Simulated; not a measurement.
# NaF (P6_3/mmc, relaxed from the wurtzite prototype): independent-particle optics

How does NaF (P6_3/mmc, relaxed from the wurtzite prototype) absorb light if electrons and holes don't interact? Plan: HSE06 for the gap; optics with PBE on 6×6×4; optics with r2SCAN on 6×6×4; optics with PBE and scissors to the HSE06 gap on 6×6×4.

Computed with an electronic-structure code (plane waves, PAW; no local fields, no excitons, unless a step's input says otherwise).

### 1 The starting structure

It takes space group P6_3/mmc (No. 194, hexagonal). Conventional cell: a = 3.868 Å, b = 3.868 Å, c = 4.551 Å, α = 90.00°, β = 90.00°, γ = 120.00°. Na (site symmetry -6m2) has 5 F at 2.23 to 2.28 Å in its first shell of neighbours. Around F (site symmetry -6m2) lie 5 Na at 2.23 to 2.28 Å.

As a file:

```
Na F
1.0
     3.86806    0.00000    0.00000
    -1.93403    3.34984    0.00000
     0.00000    0.00000    4.55138
Na F
2 2
Cartesian
  0.0000 2.2332 -0.2845
  1.9340 1.1166 1.9912
  0.0000 2.2332 1.9912
  1.9340 1.1166 4.2669
```

Cell and atoms come from an earlier r2SCAN relaxation.

### 2 HSE06 levels at special points

input.yaml

```yaml
crystal:
  lattice:
    - [3.8680646603, 0.0, 0.0]
    - [-1.9340323302, 3.3498422593, 0.0]
    - [0.0, 0.0, 4.551380653]
  atoms:
    - { symbol: Na, position: [0.3333333333, 0.6666666667, -0.0625] }
    - { symbol: Na, position: [0.6666666667, 0.3333333333, 0.4375] }
    - { symbol: F, position: [0.3333333333, 0.6666666667, 0.4375] }
    - { symbol: F, position: [0.6666666667, 0.3333333333, 0.9375] }
kpoints:
  mp_grid: { grid: [6, 6, 4] }
  band_path:
    path:
      - [0.0, 0.0, 0.0]
      - [0.5, 0.0, 0.0]
      - [0.3333333333, 0.3333333333, 0.0]
      - [0.0, 0.0, 0.5]
      - [0.5, 0.0, 0.5]
      - [0.3333333333, 0.3333333333, 0.5]
    npoints: 1
hamiltonian:
  xc: hse06
scf:
  occupations: { method: fixed }
  n_extra_bands: 5
output:
  forces: true
  stress: true
  eigenvalues: true
  write_density: true
  write_potential: true
  elf: true
  volumetric_format: npy
```

Run with:

```sh
dft run input.yaml --threads 4 --pin off --max-ram 3686MiB --backend cpu --events-out ev --progress --plain --runs-dir out
```

What it wrote, cut to the lines that bear on the results:

```text
Warning: output.stress: scf.convergence.dr2_threshold = 1e-7 eV (the SCF's general default) is looser than the 4e-10 eV advised for a printed stress (1e-10 eV for each atom of the cell: 4). What an SCF threshold leaves in a stress goes as its square root, and in the free energy as the [...]
Warning: output.stress: scf.exx.energy_threshold = 1e-6 eV is looser than the 4e-8 eV advised for a stress under a hybrid functional (1e-8 eV for each atom of the cell: 4). Every SCF of the exchange loop can meet its threshold on dr2 while the loop round them stops early: no threshold on [...]
Warning: RAYON_NUM_THREADS=4 ignored (pool sized by the plan → 4); use --threads N
scf.n_extra_bands = 5 over 16 filled bands (N_el = 32.0): the run solves 21 bands
[...]
Pseudopotentials: kind: paw
Pseudopotential: Na, paw, valence charge 9, recommended cutoff 420 eV (normal), Na.paw
Pseudopotential: F, paw, valence charge 7, recommended cutoff 420 eV (normal), F.paw
Functional definition: HSE06
[...]
davidson cushion auto → on  (no smearing: the cushion is to keep the highest requested band from converging to the state above it; pin scf.eigensolver.cushion to override)
Crystal: 4 atoms, lattice volume = 58.974 Å³
Basis set: ecut = 420 eV, 1143 PW (Γ), exchange–correlation on 54×54×64 points (8 copies of the dense FFT grid, shifted against one another)
Bands: 21, of which v1, the nominal top of the filled ones, is band 16 counted from 1 (15 counted from 0)
Symmetry: 24 space group operations
Space group: P63/mmc (ITA 194), of the structure as read, at distance tolerance 3.9e-5 Å
k-points: 21 of 144
[...]
SCF iter   1: F=—  HF=-4594.692070 eV  |F-HF|=—  |Δ(HF+E_count)|=         —  Δρ=7.81e-4  dr2=2.42e-4  ethr=1.77e-3  ⟨swp⟩=2.1  Hψ=2927  notcnv=0
[...]
SCF 1 stopped early in 2 iterations: F = -4594.692627 eV  dr2 = 6.25e-5
[...]
Frozen-core exchange: fock
[...]
SCF 2 stopped early in 6 iterations: F = -4594.704661 eV  dr2 = 5.46e-7
hybrid outer 1: dexx = +6.873e-3 eV, tail = 1.83e-5 eV
[...]
Frozen-core exchange: fock
[...]
SCF iter   5: F=-4594.704763 eV  HF=-4594.704763 eV  |F-HF|=1.19e-9  |Δ(HF+E_count)|=   1.39e-8  Δρ=1.71e-6  dr2=1.22e-9  ethr=2.20e-11  ⟨swp⟩=3.9  Hψ=1463  notcnv=0
[...]
hybrid outer 2: dexx = +3.021e-7 eV, tail = 1.20e-8 eV, Δε = 2.20e-3 eV (about 6.90e-5 eV left of the loop's levels)
NSCF: frozen V_eff on 6 k-points
hybrid SCF converged: 2 outer / 11 inner (+2 warm-up), last move |dexx| = 3.02e-7 eV, tail = 1.20e-8 eV
Stability not checked: this state was not tested for a lower state beside it, because the functional holds exact exchange (a hybrid, or Hartree-Fock), whose exchange loop this test does not read (fock_operator; see scf.lower_state_search)
Free energy (F): -4594.704763 eV
Frozen-core exchange: fock
[...]
E sigma→0 (E₀):  -4594.704763 eV
Fermi energy:    -1.837516 eV
[...]
--- Forces (eV/Å), atoms counted from 1 ---
  atom   1  Na    -0.00000000    -0.00000000     0.00000000
  atom   2  Na    -0.00000000     0.00000000     0.00000000
  atom   3  F     -0.00000000    -0.00000000     0.00000000
  atom   4  F      0.00000000     0.00000000     0.00000000
[...]
--- Stress (GPa, compression-positive) ---
        0.909036       0.000000       0.000000
        0.000000       0.909036       0.000000
        0.000000       0.000000       1.200044
  P = ⅓ Tr σ = 1.0060 GPa (10.060 kbar)
--- Band table (eV; the first three rows and the last of 21) ---
  k-point 0: bands = ["-52.0247", "-52.0068", "-22.5022", "-22.2736", "-22.2693", "-22.2265", "-22.2265", "-22.1775", "-22.1775", "-22.1401", "-2.9971", "-2.4651", "-2.4651", "-2.1390", "-2.1390", "-1.8375", "5.9075", "13.2595", "13.3679", "15.9175", "15.9175"]
[...]
```

Run time: 26 s. Hardware: 4 threads of Arm Neoverse V1, shared host; peak memory 1.1 GiB.

HSE06 puts the least direct gap over the mesh and the named points at 7.745 eV, and the least gap at 7.745 eV.

### 3 Optics, PBE

input.yaml

```yaml
crystal:
  lattice:
    - [3.8680646603, 0.0, 0.0]
    - [-1.9340323302, 3.3498422593, 0.0]
    - [0.0, 0.0, 4.551380653]
  atoms:
    - { symbol: Na, position: [0.3333333333, 0.6666666667, -0.0625] }
    - { symbol: Na, position: [0.6666666667, 0.3333333333, 0.4375] }
    - { symbol: F, position: [0.3333333333, 0.6666666667, 0.4375] }
    - { symbol: F, position: [0.6666666667, 0.3333333333, 0.9375] }
kpoints:
  mp_grid: { grid: [6, 6, 4] }
hamiltonian:
  xc: pbe
scf:
  occupations: { method: fixed }
output:
  optics:
    e_range: [0, 21]
    de: 0.05
    sigma: 0.1
    bands: { spectra_wanted_up_to: 21 }
  write_density: true
  write_potential: true
  elf: true
  volumetric_format: npy
```

Run with:

```sh
dft run input.yaml --threads 4 --pin off --max-ram 3686MiB --backend cpu --events-out ev --progress --plain --runs-dir out
```

What it wrote:

```text
Warning: RAYON_NUM_THREADS=4 ignored (pool sized by the plan → 4); use --threads N
Engine: dft, aarch64-unknown-linux-gnu
[... 3 set-up lines as earlier in the session ...]
Functional definition: PBE
  parameter kappa = 0.804
  parameter beta = 0.06672455060314922
  exchange = pbe_x(kappa = kappa, mu = beta*pi^2/3)
  correlation = pbe_c(beta = beta)
Crystal: 4 atoms, lattice volume = 58.974 Å³
Basis set: ecut = 420 eV, 1143 PW (Γ)
Bands: 20, of which v1, the nominal top of the filled ones, is band 16 counted from 1 (15 counted from 0)
[... 2 set-up lines as earlier in the session ...]
k-points: 21 of 144
Non-local potential: Na, projectors of the file, l = 0: 3, l = 1: 2, l = 2: 1
Non-local potential: F, projectors of the file, l = 0: 2, l = 1: 2, l = 2: 1
PAW form: soft (Blöchl's): semilocal exchange-correlation on the pseudo side does not see the compensation charge
PAW one-centre angular grid: Na, 110 points (default); XC on 64 Gauss nodes
PAW one-centre angular grid: F, 110 points (default); XC on 64 Gauss nodes
Initial density: superposition of atomic densities (neutral atoms: chi_scale 0, normalization atom), corrected by the library's trained network
Initial wavefunctions: pseudopotential atomic-orbital guess
Functional: x = pbe(κ = 0.804, μ = 0.2195149727645171), c = pbe(β = 0.06672455060314922)
SCF iter   1: F=—  HF=-4594.693764 eV  |F-HF|=—  |Δ(HF+E_count)|=         —  Δρ=8.25e-4  dr2=2.85e-4  ethr=1.77e-3  ⟨swp⟩=4.1  Hψ=1628  notcnv=0  defer=34
preconditioner: auto → Resta (q_TF=auto, 2.464 Å⁻¹)  ε∞=2.3  [insulator: Δε(μ)=5.690 eV  Ē_g=22.681 eV  n_scr=20 (ndim 8)  ℏωp=25.6 eV  f_vac=0.268  ε∞_Penn≈2.3]
SCF iter   2: F=—  HF=-4594.693119 eV  |F-HF|=—  |Δ(HF+E_count)|=   6.45e-4  Δρ=4.21e-4  dr2=7.74e-5  ethr=8.89e-7  ⟨swp⟩=2.0  Hψ=967  notcnv=0  defer=41
SCF iter   3: F=—  HF=-4594.693310 eV  |F-HF|=—  |Δ(HF+E_count)|=   1.91e-4  Δρ=1.42e-4  dr2=1.62e-5  ethr=2.42e-7  ⟨swp⟩=2.0  Hψ=597  notcnv=0  defer=41
SCF iter   4: F=—  HF=-4594.693344 eV  |F-HF|=—  |Δ(HF+E_count)|=   3.35e-5  Δρ=3.90e-5  dr2=6.44e-7  ethr=5.05e-8  ⟨swp⟩=2.0  Hψ=586  notcnv=0  defer=37
SCF iter   5: F=—  HF=-4594.693348 eV  |F-HF|=—  |Δ(HF+E_count)|=   3.68e-6  Δρ=1.85e-5  dr2=8.45e-8  ethr=2.01e-9  ⟨swp⟩=2.0  Hψ=761  notcnv=0
SCF iter   6: F=—  HF=-4594.693348 eV  |F-HF|=—  |Δ(HF+E_count)|=   1.44e-8  Δρ=6.95e-6  dr2=1.92e-8  ethr=2.64e-10  ⟨swp⟩=2.0  Hψ=756  notcnv=0
SCF iter   7: F=—  HF=-4594.693348 eV  |F-HF|=—  |Δ(HF+E_count)|=   6.79e-9  Δρ=1.27e-6  dr2=6.82e-10  ethr=6.00e-11  ⟨swp⟩=3.0  Hψ=707  notcnv=0
SCF iter   8: F=—  HF=-4594.693348 eV  |F-HF|=—  |Δ(HF+E_count)|=   1.65e-9  Δρ=4.42e-7  dr2=4.66e-11  ethr=2.13e-12  ⟨swp⟩=2.0  Hψ=546  notcnv=0  defer=2
SCF iter   9: F=-4594.693348 eV  HF=-4594.693348 eV  |F-HF|=9.09e-13  |Δ(HF+E_count)|=  9.46e-11  Δρ=1.00e-7  dr2=1.98e-12  ethr=1.00e-12  ⟨swp⟩=4.8  Hψ=1253  notcnv=0
SCF 1 converged in 9 iterations: F = -4594.693348 eV  dr2 = 1.98e-12
NSCF: frozen V_eff on 21 k-points
Optics k sum: 0 of 21 k-points
[...]
output.optics: what the bands over the 42 summed would add to eps1, eps2 and the energy-loss function is held between a lower and an upper bound (7 Lanczos steps). eps1, eps2 and their loss function (loss_summed_bands) are given on every row as the summed bands alone make them. Along an axis, on a row where the two bounds hold the loss function to about 1 % of the greater of itself and 0.5 % of |1/eps|, its cell (loss_completed) is given, with the completed eps1 and eps2 that it is formed of (a cell that is left empty reads nan in the table and null in the record). The two bounds hold it so along every axis on all 421 rows up to 21.000 eV. The run works to bound the rows up to 21.000 eV and no higher ones: a peak of the loss function over that energy may be left empty with no warning. To have the run work for it, set output.optics.bands.spectra_wanted_up_to to a higher energy. perfect_screening_sum, loss_f_sum_n_eff and, beside carriers, perfect_screening_limit are those of loss_summed_bands: over the bounded function the two sums would run over rows that are not all bounded, and lack what the bands left out lay past the top of the energy grid. Bounded is said of the bands left out alone, which are those that the basis at basis.ecutwfc holds: it says nothing of that cutoff, of the k-point mesh, of what the sum inside its cells errs by (eps2_relative_error), of the factors of all_electron_strengths, nor of how far the SCF is converged. The bands left out are taken at the k-points, and what their mean over the points' cells stands off that by is in neither bound: the run's estimate of it, which the test of a row counts in, is 0.08 % of |eps| at the most among the values given; where the mean stood off by over 0.5 % the points' spread read 0.1 to 3 times that
SCF converged after 9 iterations
Free energy (F): -4594.693348 eV
Harris-Foulkes:  -4594.693348 eV  (|F-HF|=9.09e-13)
Internal energy: -4594.693348 eV  (E = F + TS)
E sigma→0 (E₀):  -4594.693348 eV
Fermi energy:    -0.177354 eV
--- Per-component energies (eV) ---
  E_band       = -505.469362
  E_kinetic    = 658.595614
  E_local      = -3821.667754  (includes V_loc(G=0)·N_el)
  E_nonlocal   = 377.594578
  E_hartree    = 1399.805143
  E_xc         = -240.333607
  E_vxc        = -308.266214  (∫ρ·V_xc dr)
  E_paw        = -927.310900  (= ΣΔE_a)
  E_vpaw       = -211.339918  (= ΣTr[D̂ρ^β])
  E_aug_tail   = 0.004049  (compensation charges beyond the density's cutoff)
  E_ewald      = -2041.380470
  E_smearing   = -0.000000  (= −TS)
  E_closure    = -0.000000  (closes the sum)
  Σ components = -4594.693348   (vs F -4594.693348, Δ=0.00e0)
--- Band table (eV; the first three rows and the last of 21) ---
  k-point 0: bands = ["-47.2715", "-47.2531", "-19.2884", "-19.2646", "-19.2179", "-19.2179", "-19.1674", "-19.1674", "-19.1259", "-19.0623", "-1.2937", "-0.7756", "-0.7756", "-0.4714", "-0.4714", "-0.1774", "5.5178", "12.7052", "12.8134", "15.3435"]
  k-point 1: bands = ["-47.2688", "-47.2557", "-19.5671", "-19.5426", "-19.2103", "-19.2103", "-19.1746", "-19.1746", "-18.8131", "-18.7753", "-1.2530", "-0.7355", "-0.7355", "-0.5208", "-0.5208", "-0.4976", "6.1805", "10.0580", "15.5584", "15.5584"]
  k-point 2: bands = ["-47.2622", "-47.2622", "-19.6945", "-19.6945", "-19.1923", "-19.1923", "-19.1923", "-19.1923", "-18.6329", "-18.6329", "-1.0052", "-1.0052", "-0.6320", "-0.6320", "-0.6320", "-0.6320", "7.8183", "7.8183", "16.2769", "16.2769"]
  k-point 20: bands = ["-47.2607", "-47.2607", "-19.9826", "-19.9826", "-19.2127", "-19.2127", "-19.1353", "-19.1353", "-18.3448", "-18.3448", "-1.4037", "-1.4037", "-0.8596", "-0.8596", "-0.3427", "-0.3427", "10.1037", "10.1037", "12.7185", "12.7185"]
```

It took 11 s on 4 threads of Arm Neoverse V1, shared host; peak memory 0.62 GiB.

From the head of optics.tsv:

```
# eps_inf(xx yy zz) = 1.793880 1.793880 1.774798
# eps_inf_bands = all
# eps_inf_summed_bands(xx yy zz) = 1.715935 1.715935 1.698484
# eps_inf_completed(xx yy zz) = 1.793880 1.793880 1.774798
# eps2_relative_error = 0.0010
# eps_inf_relative_error = 0.0046
# f_sum_n_eff(xx yy zz) = 11.209777 11.209777 11.349418 of n_electrons = 32.000000
# n_bands = 42
# n_bands_set_by = photon_energy
# valid_up_to_ev = 32.546636
# least_direct_gap_ev = 5.695193e0 at k(fractional) = 0.000000 0.000000 0.000000, k_point = 0, channel = 0, bands = 15 16 (counted from 0)
```

The dielectric function from optics.tsv (yy equals xx), one row in 7 (narrow peaks fall between the rows):

```
E (eV)  ε₂ xx  ε₂ zz  ε₁ xx  ε₁ zz
  5.50   0.00   0.00   2.05   2.05
  5.85   0.00   0.23   2.22   2.21
  6.20   0.36   0.38   2.36   2.11
  6.55   0.52   0.45   2.22   2.02
  6.90   0.61   0.49   2.12   1.95
  7.25   0.66   0.52   2.03   1.89
  7.60   0.70   0.53   1.95   1.84
  7.95   0.72   0.54   1.89   1.79
  8.30   0.74   0.54   1.84   1.75
  8.65   0.76   0.53   1.79   1.72
  9.00   0.78   0.50   1.75   1.68
  9.35   0.83   0.43   1.76   1.70
  9.70   0.98   0.41   1.49   1.69
 10.05   0.74   0.38   1.38   1.80
 10.40   0.62   0.40   1.47   1.91
 10.75   0.72   0.54   1.61   2.23
 11.10   0.88   0.99   1.44   1.85
 11.45   0.75   0.90   1.33   1.68
 11.80   0.63   0.87   1.32   1.53
 12.15   0.64   0.81   1.40   1.61
 12.50   0.61   0.74   1.42   1.68
 12.85   0.69   1.16   1.46   1.74
 13.20   0.78   1.06   1.36   1.11
 13.55   0.73   0.95   1.24   0.98
 13.90   0.50   0.50   1.26   1.22
 14.25   0.50   0.50   1.44   1.46
 14.60   0.59   0.60   1.51   1.60
 14.95   0.68   0.75   1.57   1.70
 15.30   0.82   0.93   1.59   1.70
 15.65   1.04   1.15   1.49   1.61
 16.00   1.06   1.13   1.54   1.63
 16.35   1.22   1.70   1.07   1.71
 16.70   1.14   1.63   0.85   0.59
 17.05   0.92   1.13   0.82   0.52
 17.40   0.77   0.91   0.76   0.63
 17.75   0.69   0.84   0.82   0.73
 18.10   0.71   0.87   0.84   0.68
 18.45   0.63   0.82   0.78   0.66
 18.80   0.59   0.84   0.77   0.57
 19.15   0.46   0.58   0.74   0.41
 19.50   0.37   0.39   0.83   0.51
 19.85   0.32   0.29   0.95   0.66
 20.20   0.43   0.30   1.11   0.75
 20.55   0.55   0.31   1.04   0.81
 20.90   0.58   0.33   0.95   0.86
```

The columns hold the bands summed alone, whose ε₁ at zero energy is 1.72 (xx, yy), 1.70 (zz), below the completed ε∞ of 1.79 (xx, yy), 1.77 (zz).

Tallest peaks of ε₂ (mean of the periodic axes): 1.1 at 15.70 eV, 1.4 at 16.20 eV, 1.5 at 16.50 eV.

[end of part 1 of 2]
